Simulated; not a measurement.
# C4H4F2O3: a torsion, relaxed point by point

The task, for C4H4F2O3: a torsion, relaxed point by point.

Program: an electronic-structure code. Level of theory: the levels named in each step. These are calculated values, not measurements.

## Step 1: The structure to begin with

Bond lengths: C1–C2 1.491 Å, C2–O3 1.184 Å, C2–O4 1.405 Å, O4–C5 1.343 Å, C5–O6 1.187 Å, C5–C7 1.553 Å, C7–F8 1.347 Å, C7–F9 1.347 Å, C1–H10 1.088 Å, C1–H11 1.088 Å, C1–H12 1.086 Å, C7–H13 1.103 Å. Angles (14 of 19 angles, heavy atoms first): C1–C2–O3 128.6°, C1–C2–O4 108.3°, O3–C2–O4 123.1°, C2–O4–C5 123.1°, O4–C5–O6 128.1°, O4–C5–C7 109.0°, O6–C5–C7 122.9°, C5–C7–F8 109.8°, C5–C7–F9 111.8°, F8–C7–F9 107.4°, C2–C1–H10 109.2°, C2–C1–H11 109.5°, C2–C1–H12 109.8°, C5–C7–H13 110.7°.

Structure file:

```xyz
13

C     2.8327    0.7011   -0.8352
C     1.8040   -0.3699   -0.7006
O     1.9204   -1.5332   -0.8871
O     0.5893    0.2305   -0.3285
C    -0.4731   -0.4686    0.1017
O    -0.5365   -1.6281    0.3451
C    -1.6839    0.4915    0.2513
F    -2.2833    0.2890    1.4404
F    -1.3070    1.7842    0.2063
H     3.0020    1.1595    0.1372
H     2.4666    1.4749   -1.5059
H     3.7581    0.2762   -1.2114
H    -2.4248    0.3121   -0.5462
```

## Step 2: A rough first relaxation, PBE-D4/def2-SVP

This run stands in another session on the same molecule. It ended at:

```xyz
13

C     2.8730    0.6335   -0.8833
C     1.7311   -0.3366   -0.8136
O     1.7243   -1.5006   -1.1018
O     0.5644    0.3447   -0.3724
C    -0.4016   -0.3084    0.3575
O    -0.2481   -1.3047    1.0090
C    -1.7344    0.4555    0.2070
F    -2.6282   -0.0357    1.0935
F    -1.5388    1.7833    0.4492
H     3.1602    0.9254    0.1482
H     2.5624    1.5600   -1.4044
H     3.7334    0.1649   -1.3916
H    -2.1331    0.3380   -0.8302
```

## Step 3: Relaxation, PBE0-D4/def2-TZVP

This run stands in another session on the same molecule. It ended at:

```xyz
13

C     2.8591    0.6224   -0.8710
C     1.7087   -0.3202   -0.8203
O     1.6842   -1.4613   -1.1332
O     0.5614    0.3560   -0.3831
C    -0.3777   -0.2896    0.3526
O    -0.2085   -1.2550    1.0168
C    -1.7153    0.4435    0.2018
F    -2.5992   -0.0569    1.0713
F    -1.5488    1.7596    0.4602
H     3.1175    0.9236    0.1471
H     2.5790    1.5263   -1.4144
H     3.7094    0.1376   -1.3436
H    -2.1054    0.3336   -0.8171
```

## Step 4: Turn 0°, PBE0-D4/def2-TZVP

input.yaml

```yaml
crystal:
  periodic: [false, false, false]
  atoms:
    - { symbol: C, position_ang: [2.8590463, 0.62251936, -0.87109812] }
    - { symbol: C, position_ang: [1.70882901, -0.32028801, -0.82006175] }
    - { symbol: O, position_ang: [1.68445054, -1.46152384, -1.13283758] }
    - { symbol: O, position_ang: [0.56139312, 0.35574071, -0.38297261] }
    - { symbol: C, position_ang: [-0.37774793, -0.28984125, 0.35263958] }
    - { symbol: O, position_ang: [-0.20879603, -1.25533495, 1.01659492] }
    - { symbol: C, position_ang: [-1.71521499, 0.44360259, 0.20178087] }
    - { symbol: F, position_ang: [-2.59933526, -0.05685747, 1.07106863] }
    - { symbol: F, position_ang: [-1.54846205, 1.75954522, 0.46046722] }
    - { symbol: H, position_ang: [3.11754612, 0.92393198, 0.14693376] }
    - { symbol: H, position_ang: [2.57869522, 1.52620984, -1.41461426] }
    - { symbol: H, position_ang: [3.70930942, 0.13771513, -1.34363243] }
    - { symbol: H, position_ang: [-2.10520344, 0.33394067, -0.81716824] }
basis:
  gaussian: { orbitals: def2-TZVP }
hamiltonian:
  xc: pbe0
  dispersion: d4
output:
  forces: true
```

Launch:

```sh
> dft run input.yaml --threads 8 --pin off --max-ram 22528MiB --backend cpu --events-out ev --progress --plain --runs-dir out
```

Log, shortened:

```text
Warning: RAYON_NUM_THREADS=8 ignored (pool sized by the plan → 8); use --threads N
[...]
Functional definition: PBE0
[...]
1661 factors; their error is unknown
[...]
mean field -15778.02840561 eV, -579.8318491744 hartree, gradient 5.1e-5 eV, S^2 0.000000; 0 other end points of the search recorded, 0 dependent functions left out
[...]
reference -15778.02843412 eV, -579.8318502223 hartree; 35, 35 occupied and 268, 268 virtual orbitals, 1661 factors
Total energy: -15778.25889375 eV, -579.8403194573 hartree
Atom 0 at     2.859046     0.622519    -0.871098 Å, force     0.000070    -0.000295     0.000012 eV/Å
Atom 1 at     1.708829    -0.320288    -0.820062 Å, force    -0.000477     0.000158     0.000200 eV/Å
[...]
Atom 5 at    -0.208796    -1.255335     1.016595 Å, force     0.000533     0.000308    -0.000256 eV/Å
Atom 6 at    -1.715215     0.443603     0.201781 Å, force    -0.000231    -0.000289     0.000104 eV/Å
Atom 7 at    -2.599335    -0.056857     1.071069 Å, force     0.000076     0.000085    -0.000194 eV/Å
Atom 8 at    -1.548462     1.759545     0.460467 Å, force     0.000001     0.000399     0.000154 eV/Å
Atom 9 at     3.117546     0.923932     0.146934 Å, force    -0.000017     0.000128    -0.000090 eV/Å
Atom 10 at     2.578695     1.526210    -1.414614 Å, force    -0.000072    -0.000079    -0.000019 eV/Å
Atom 11 at     3.709309     0.137715    -1.343632 Å, force     0.000073    -0.000032    -0.000014 eV/Å
Atom 12 at    -2.105203     0.333941    -0.817168 Å, force     0.000051     0.000094    -0.000010 eV/Å
Dipole moment:     0.338802     0.553978    -0.401544 e Å
```

It took 6.3 s on 8 threads of AMD EPYC 7R43 (Zen 3), shared host; peak memory 1.1 GiB.

The dihedral of atoms 3, 2, 1, 10 is held, and an outer optimiser relaxed the rest on the program's forces (PBE0-D4/def2-TZVP); its steps aren't shown.

## Step 5: Turn 20°, PBE0-D4/def2-TZVP

input.yaml

```yaml
crystal:
  periodic: [false, false, false]
  atoms:
    - { symbol: C, position_ang: [2.85834383, 0.62933295, -0.87828681] }
    - { symbol: C, position_ang: [1.69969328, -0.30493687, -0.83543348] }
    - { symbol: O, position_ang: [1.67743035, -1.44759139, -1.1437973] }
    - { symbol: O, position_ang: [0.55618975, 0.3662347, -0.3835621] }
    - { symbol: C, position_ang: [-0.37769521, -0.286882, 0.35339618] }
    - { symbol: O, position_ang: [-0.20052932, -1.25195048, 1.01558352] }
    - { symbol: C, position_ang: [-1.71992548, 0.43873425, 0.2075636] }
    - { symbol: F, position_ang: [-2.5987762, -0.06891421, 1.07797894] }
    - { symbol: F, position_ang: [-1.56037526, 1.75508094, 0.46865946] }
    - { symbol: H, position_ang: [3.31615481, 0.64152795, 0.11524311] }
    - { symbol: H, position_ang: [2.54284332, 1.64343853, -1.11823607] }
    - { symbol: H, position_ang: [3.59296667, 0.26460326, -1.59281889] }
    - { symbol: H, position_ang: [-2.11177531, 0.32890079, -0.81066811] }
basis:
  gaussian: { orbitals: def2-TZVP }
hamiltonian:
  xc: pbe0
  dispersion: d4
output:
  forces: true
```

Launch:

```sh
> dft run input.yaml --threads 8 --pin off --max-ram 22528MiB --backend cpu --events-out ev --progress --plain --runs-dir out
```

Log, shortened:

```text
Warning: RAYON_NUM_THREADS=8 ignored (pool sized by the plan → 8); use --threads N
[...]
Functional definition: PBE0
[...]
1661 factors; their error is unknown
[...]
mean field -15778.02044736 eV, -579.8315567140 hartree, gradient 5.1e-5 eV, S^2 0.000000; 0 other end points of the search recorded, 0 dependent functions left out
[...]
reference -15778.02047600 eV, -579.8315577665 hartree; 35, 35 occupied and 268, 268 virtual orbitals, 1661 factors
[...]
Atom 8 at    -1.560375     1.755081     0.468659 Å, force     0.000253    -0.000075     0.000004 eV/Å
Atom 9 at     3.316155     0.641528     0.115243 Å, force    -0.024668     0.032142     0.010792 eV/Å
Atom 10 at     2.542843     1.643439    -1.118236 Å, force    -0.000335    -0.000242    -0.000179 eV/Å
Atom 11 at     3.592967     0.264603    -1.592819 Å, force     0.000273     0.000817    -0.000696 eV/Å
Atom 12 at    -2.111775     0.328901    -0.810668 Å, force     0.000235    -0.000002    -0.000107 eV/Å
Dipole moment:     0.339376     0.546908    -0.394903 e Å
```

Wall time 5.8 s (8 threads of AMD EPYC 7R43 (Zen 3), shared host); peak memory 1.1 GiB.

## Step 6: Turn 40°, PBE0-D4/def2-TZVP

input.yaml

```yaml
crystal:
  periodic: [false, false, false]
  atoms:
    - { symbol: C, position_ang: [2.86127556, 0.63854233, -0.88916178] }
    - { symbol: C, position_ang: [1.70082081, -0.29489857, -0.80925355] }
    - { symbol: O, position_ang: [1.68135188, -1.43956945, -1.11196022] }
    - { symbol: O, position_ang: [0.56593361, 0.37163114, -0.33710597] }
    - { symbol: C, position_ang: [-0.38726605, -0.2962118, 0.36433553] }
    - { symbol: O, position_ang: [-0.22728921, -1.2759168, 1.00828519] }
    - { symbol: C, position_ang: [-1.72333553, 0.43804292, 0.20585298] }
    - { symbol: F, position_ang: [-2.62365862, -0.08750543, 1.04299938] }
    - { symbol: F, position_ang: [-1.56507304, 1.74681482, 0.50319843] }
    - { symbol: H, position_ang: [3.53881128, 0.396151, -0.06604947] }
    - { symbol: H, position_ang: [2.55790343, 1.67951553, -0.80992922] }
    - { symbol: H, position_ang: [3.4006401, 0.45839328, -1.81844556] }
    - { symbol: H, position_ang: [-2.09211463, 0.35515261, -0.82352083] }
basis:
  gaussian: { orbitals: def2-TZVP }
hamiltonian:
  xc: pbe0
  dispersion: d4
output:
  forces: true
```

Launch:

```sh
> dft run input.yaml --threads 8 --pin off --max-ram 22528MiB --backend cpu --events-out ev --progress --plain --runs-dir out
```

Log, shortened:

```text
Warning: RAYON_NUM_THREADS=8 ignored (pool sized by the plan → 8); use --threads N
[...]
Functional definition: PBE0
[...]
1661 factors; their error is unknown
[...]
mean field -15778.00314101 eV, -579.8309207174 hartree, gradient 5.2e-5 eV, S^2 0.000000; 0 other end points of the search recorded, 0 dependent functions left out
[...]
reference -15778.00316956 eV, -579.8309217668 hartree; 35, 35 occupied and 268, 268 virtual orbitals, 1661 factors
[...]
Atom 8 at    -1.565073     1.746815     0.503198 Å, force     0.000245     0.000268     0.000039 eV/Å
Atom 9 at     3.538811     0.396151    -0.066049 Å, force    -0.023077     0.031584     0.027982 eV/Å
Atom 10 at     2.557903     1.679516    -0.809929 Å, force     0.000250     0.000157    -0.000241 eV/Å
Atom 11 at     3.400640     0.458393    -1.818446 Å, force    -0.000540     0.000472    -0.000470 eV/Å
Atom 12 at    -2.092115     0.355153    -0.823521 Å, force     0.000164    -0.000025    -0.000054 eV/Å
Dipole moment:     0.344943     0.550747    -0.403551 e Å
```

It took 5.3 s on 8 threads of AMD EPYC 7R43 (Zen 3), shared host; peak memory 1.1 GiB.

## Step 7: Turn 60°, PBE0-D4/def2-TZVP

input.yaml

```yaml
crystal:
  periodic: [false, false, false]
  atoms:
    - { symbol: C, position_ang: [2.86320561, 0.64154194, -0.89400237] }
    - { symbol: C, position_ang: [1.71148531, -0.30022642, -0.76914963] }
    - { symbol: O, position_ang: [1.69348854, -1.44493891, -1.07262978] }
    - { symbol: O, position_ang: [0.57942133, 0.36552538, -0.29307031] }
    - { symbol: C, position_ang: [-0.39584553, -0.30844458, 0.37282927] }
    - { symbol: O, position_ang: [-0.25968254, -1.3024523, 0.99962782] }
    - { symbol: C, position_ang: [-1.72093384, 0.44237029, 0.19989633] }
    - { symbol: F, position_ang: [-2.64573671, -0.09339567, 1.00314301] }
    - { symbol: F, position_ang: [-1.55738968, 1.74231311, 0.5313091] }
    - { symbol: H, position_ang: [3.71534564, 0.20965786, -0.36701166] }
    - { symbol: H, position_ang: [2.63512037, 1.62739981, -0.49740274] }
    - { symbol: H, position_ang: [3.13763072, 0.71837272, -1.9476982] }
    - { symbol: H, position_ang: [-2.06605199, 0.38704388, -0.83949617] }
basis:
  gaussian: { orbitals: def2-TZVP }
hamiltonian:
  xc: pbe0
  dispersion: d4
output:
  forces: true
```

Launch:

```sh
> dft run input.yaml --threads 8 --pin off --max-ram 22528MiB --backend cpu --events-out ev --progress --plain --runs-dir out
```

Log, shortened:

```text
Warning: RAYON_NUM_THREADS=8 ignored (pool sized by the plan → 8); use --threads N
[...]
Functional definition: PBE0
[...]
1661 factors; their error is unknown
[...]
mean field -15777.99303196 eV, -579.8305492167 hartree, gradient 4.9e-5 eV, S^2 0.000000; 0 other end points of the search recorded, 0 dependent functions left out
[...]
reference -15777.99306065 eV, -579.8305502712 hartree; 35, 35 occupied and 268, 268 virtual orbitals, 1661 factors
[...]
Atom 8 at    -1.557390     1.742313     0.531309 Å, force     0.000024    -0.000043     0.000110 eV/Å
Atom 9 at     3.715346     0.209658    -0.367012 Å, force    -0.001245     0.001750     0.002926 eV/Å
Atom 10 at     2.635120     1.627400    -0.497403 Å, force    -0.000127     0.000316    -0.000113 eV/Å
Atom 11 at     3.137631     0.718373    -1.947698 Å, force    -0.000038     0.000410     0.000036 eV/Å
Atom 12 at    -2.066052     0.387044    -0.839496 Å, force     0.000015     0.000099    -0.000027 eV/Å
Dipole moment:     0.348925     0.561259    -0.418986 e Å
```

Wall time 4.4 s (8 threads of AMD EPYC 7R43 (Zen 3), shared host); peak memory 1.1 GiB.

## Step 8: Turn 80°, PBE0-D4/def2-TZVP

input.yaml

```yaml
crystal:
  periodic: [false, false, false]
  atoms:
    - { symbol: C, position_ang: [2.86161254, 0.63686542, -0.89336707] }
    - { symbol: C, position_ang: [1.72197868, -0.31561521, -0.75188841] }
    - { symbol: O, position_ang: [1.70273964, -1.45954481, -1.05767735] }
    - { symbol: O, position_ang: [0.58647072, 0.35438744, -0.28799115] }
    - { symbol: C, position_ang: [-0.39590108, -0.31366191, 0.37206389] }
    - { symbol: O, position_ang: [-0.2705302, -1.31080194, 0.99631512] }
    - { symbol: C, position_ang: [-1.71453451, 0.44777454, 0.19561525] }
    - { symbol: F, position_ang: [-2.6469084, -0.08344185, 0.99313025] }
    - { symbol: F, position_ang: [-1.54267993, 1.74542428, 0.53188614] }
    - { symbol: H, position_ang: [3.79298733, 0.10094373, -0.71907743] }
    - { symbol: H, position_ang: [2.76793831, 1.48119685, -0.21359016] }
    - { symbol: H, position_ang: [2.86954556, 1.01535412, -1.91879776] }
    - { symbol: H, position_ang: [-2.05561038, 0.3983918, -0.84539764] }
basis:
  gaussian: { orbitals: def2-TZVP }
hamiltonian:
  xc: pbe0
  dispersion: d4
output:
  forces: true
```

Launch:

```sh
> dft run input.yaml --threads 8 --pin off --max-ram 22528MiB --backend cpu --events-out ev --progress --plain --runs-dir out
```

Log, shortened:

```text
Warning: RAYON_NUM_THREADS=8 ignored (pool sized by the plan → 8); use --threads N
[...]
Functional definition: PBE0
[...]
1661 factors; their error is unknown
[...]
mean field -15778.00134634 eV, -579.8308547646 hartree, gradient 5.1e-5 eV, S^2 0.000000; 0 other end points of the search recorded, 0 dependent functions left out
[...]
reference -15778.00137490 eV, -579.8308558141 hartree; 35, 35 occupied and 268, 268 virtual orbitals, 1661 factors
[...]
Atom 8 at    -1.542680     1.745424     0.531886 Å, force    -0.000066     0.000195     0.000086 eV/Å
Atom 9 at     3.792987     0.100944    -0.719077 Å, force     0.002866    -0.009215    -0.041744 eV/Å
Atom 10 at     2.767938     1.481197    -0.213590 Å, force     0.000602    -0.000633     0.001244 eV/Å
Atom 11 at     2.869546     1.015354    -1.918798 Å, force    -0.000327     0.000145     0.000692 eV/Å
Atom 12 at    -2.055610     0.398392    -0.845398 Å, force    -0.000016     0.000137     0.000051 eV/Å
Dipole moment:     0.347592     0.570673    -0.427647 e Å
```

It took 5 s on 8 threads of AMD EPYC 7R43 (Zen 3), shared host; peak memory 1.1 GiB.

## Step 9: Turn 100°, PBE0-D4/def2-TZVP

input.yaml

```yaml
crystal:
  periodic: [false, false, false]
  atoms:
    - { symbol: C, position_ang: [2.85835616, 0.628464, -0.88772037] }
    - { symbol: C, position_ang: [1.72014119, -0.32637088, -0.78000707] }
    - { symbol: O, position_ang: [1.69908654, -1.46930433, -1.0877093] }
    - { symbol: O, position_ang: [0.57621473, 0.34855667, -0.33704088] }
    - { symbol: C, position_ang: [-0.3867337, -0.30476918, 0.36166993] }
    - { symbol: O, position_ang: [-0.24394519, -1.28716511, 1.00608623] }
    - { symbol: C, position_ang: [-1.71192595, 0.44820704, 0.19815863] }
    - { symbol: F, position_ang: [-2.62312591, -0.06589577, 1.03065386] }
    - { symbol: F, position_ang: [-1.53690964, 1.75432565, 0.49821245] }
    - { symbol: H, position_ang: [3.78018392, 0.07520777, -1.04894852] }
    - { symbol: H, position_ang: [2.92893899, 1.24223757, 0.01063058] }
    - { symbol: H, position_ang: [2.67894675, 1.29998984, -1.73109511] }
    - { symbol: H, position_ang: [-2.07755264, 0.37208392, -0.83281603] }
basis:
  gaussian: { orbitals: def2-TZVP }
hamiltonian:
  xc: pbe0
  dispersion: d4
output:
  forces: true
```

Launch:

```sh
> dft run input.yaml --threads 8 --pin off --max-ram 22528MiB --backend cpu --events-out ev --progress --plain --runs-dir out
```

Log, shortened:

```text
Warning: RAYON_NUM_THREADS=8 ignored (pool sized by the plan → 8); use --threads N
[...]
Functional definition: PBE0
[...]
1661 factors; their error is unknown
[...]
mean field -15778.01913657 eV, -579.8315085435 hartree, gradient 5.2e-5 eV, S^2 0.000000; 0 other end points of the search recorded, 0 dependent functions left out
[...]
reference -15778.01916517 eV, -579.8315095944 hartree; 35, 35 occupied and 268, 268 virtual orbitals, 1661 factors
[...]
Atom 8 at    -1.536910     1.754326     0.498212 Å, force     0.000040     0.000082     0.000062 eV/Å
Atom 9 at     3.780184     0.075208    -1.048949 Å, force    -0.006639     0.002808    -0.045920 eV/Å
Atom 10 at     2.928939     1.242238     0.010631 Å, force     0.000288     0.000537    -0.000288 eV/Å
Atom 11 at     2.678947     1.299990    -1.731095 Å, force    -0.000217     0.000455     0.000208 eV/Å
Atom 12 at    -2.077553     0.372084    -0.832816 Å, force     0.000061     0.000030    -0.000023 eV/Å
Dipole moment:     0.342082     0.567445    -0.420850 e Å
```

Run time: 6.3 s. Hardware: 8 threads of AMD EPYC 7R43 (Zen 3), shared host; peak memory 1.1 GiB.

## Step 10: Turn 0°, wB97M-V/def2-TZVPP

input.yaml

```yaml
crystal:
  periodic: [false, false, false]
  atoms:
    - { symbol: C, position_ang: [2.8590463, 0.62251936, -0.87109812] }
    - { symbol: C, position_ang: [1.70882901, -0.32028801, -0.82006175] }
    - { symbol: O, position_ang: [1.68445054, -1.46152384, -1.13283758] }
    - { symbol: O, position_ang: [0.56139312, 0.35574071, -0.38297261] }
    - { symbol: C, position_ang: [-0.37774793, -0.28984125, 0.35263958] }
    - { symbol: O, position_ang: [-0.20879603, -1.25533495, 1.01659492] }
    - { symbol: C, position_ang: [-1.71521499, 0.44360259, 0.20178087] }
    - { symbol: F, position_ang: [-2.59933526, -0.05685747, 1.07106863] }
    - { symbol: F, position_ang: [-1.54846205, 1.75954522, 0.46046722] }
    - { symbol: H, position_ang: [3.11754612, 0.92393198, 0.14693376] }
    - { symbol: H, position_ang: [2.57869522, 1.52620984, -1.41461426] }
    - { symbol: H, position_ang: [3.70930942, 0.13771513, -1.34363243] }
    - { symbol: H, position_ang: [-2.10520344, 0.33394067, -0.81716824] }
basis:
  gaussian: { orbitals: def2-TZVPP }
hamiltonian:
  xc: { name: wB97M-V }
```

Launch:

```sh
> dft run input.yaml --threads 8 --pin off --max-ram 22528MiB --backend cpu --events-out ev --progress --plain --runs-dir out
```

Log, shortened:

```text
Warning: RAYON_NUM_THREADS=8 ignored (pool sized by the plan → 8); use --threads N
[...]
Functional definition: wB97M-V
[...]
  gx(w, u) = 1 - cx + cx01*u + cx10*w
  gss(w, u) = css00 + css04*u^4 + css10*w + css20*w^2 + css43*w^4*u^3
  gos(w, u) = cos00 + cos10*w + (cos20 + cos21*u)*w^2 + (cos60 + cos61*u)*w^6
[...]
      + integral(e_c_pw_mod_opposite_spin*gos(b97_w_opposite, b97_u_opposite)) + vv10(b, c)
1721 factors; their error is unknown
375 factors; integrals over basis functions are off by at most 7.9e-6 eV
[...]
mean field -15790.30594376 eV, -580.2830403795 hartree, gradient 3.0e-5 eV, S^2 0.000000; 0 other end points of the search recorded, 0 dependent functions left out
reference -15790.30598986 eV, -580.2830420735 hartree; 35, 35 occupied and 300, 300 virtual orbitals, 1721 factors
Total energy: -15790.30598986 eV, -580.2830420735 hartree
```

Wall time 9.7 s (8 threads of AMD EPYC 7R43 (Zen 3), shared host); peak memory 1.1 GiB.

## Step 11: Turn 20°, wB97M-V/def2-TZVPP

input.yaml

```yaml
crystal:
  periodic: [false, false, false]
  atoms:
    - { symbol: C, position_ang: [2.85834383, 0.62933295, -0.87828681] }
    - { symbol: C, position_ang: [1.69969328, -0.30493687, -0.83543348] }
    - { symbol: O, position_ang: [1.67743035, -1.44759139, -1.1437973] }
    - { symbol: O, position_ang: [0.55618975, 0.3662347, -0.3835621] }
    - { symbol: C, position_ang: [-0.37769521, -0.286882, 0.35339618] }
    - { symbol: O, position_ang: [-0.20052932, -1.25195048, 1.01558352] }
    - { symbol: C, position_ang: [-1.71992548, 0.43873425, 0.2075636] }
    - { symbol: F, position_ang: [-2.5987762, -0.06891421, 1.07797894] }
    - { symbol: F, position_ang: [-1.56037526, 1.75508094, 0.46865946] }
    - { symbol: H, position_ang: [3.31615481, 0.64152795, 0.11524311] }
    - { symbol: H, position_ang: [2.54284332, 1.64343853, -1.11823607] }
    - { symbol: H, position_ang: [3.59296667, 0.26460326, -1.59281889] }
    - { symbol: H, position_ang: [-2.11177531, 0.32890079, -0.81066811] }
basis:
  gaussian: { orbitals: def2-TZVPP }
hamiltonian:
  xc: { name: wB97M-V }
```

Launch:

```sh
> dft run input.yaml --threads 8 --pin off --max-ram 22528MiB --backend cpu --events-out ev --progress --plain --runs-dir out
```

Log, shortened:

```text
Warning: RAYON_NUM_THREADS=8 ignored (pool sized by the plan → 8); use --threads N
[...]
Functional definition: wB97M-V
[...]
  gx(w, u) = 1 - cx + cx01*u + cx10*w
  gss(w, u) = css00 + css04*u^4 + css10*w + css20*w^2 + css43*w^4*u^3
  gos(w, u) = cos00 + cos10*w + (cos20 + cos21*u)*w^2 + (cos60 + cos61*u)*w^6
[...]
      + integral(e_c_pw_mod_opposite_spin*gos(b97_w_opposite, b97_u_opposite)) + vv10(b, c)
1721 factors; their error is unknown
375 factors; integrals over basis functions are off by at most 8.1e-6 eV
[...]
mean field -15790.29753664 eV, -580.2827314234 hartree, gradient 3.3e-5 eV, S^2 0.000000; 0 other end points of the search recorded, 0 dependent functions left out
reference -15790.29758298 eV, -580.2827331265 hartree; 35, 35 occupied and 300, 300 virtual orbitals, 1721 factors
Total energy: -15790.29758298 eV, -580.2827331265 hartree
```

Wall time 10 s (8 threads of AMD EPYC 7R43 (Zen 3), shared host); peak memory 1.1 GiB.

[end of part 1 of 2]
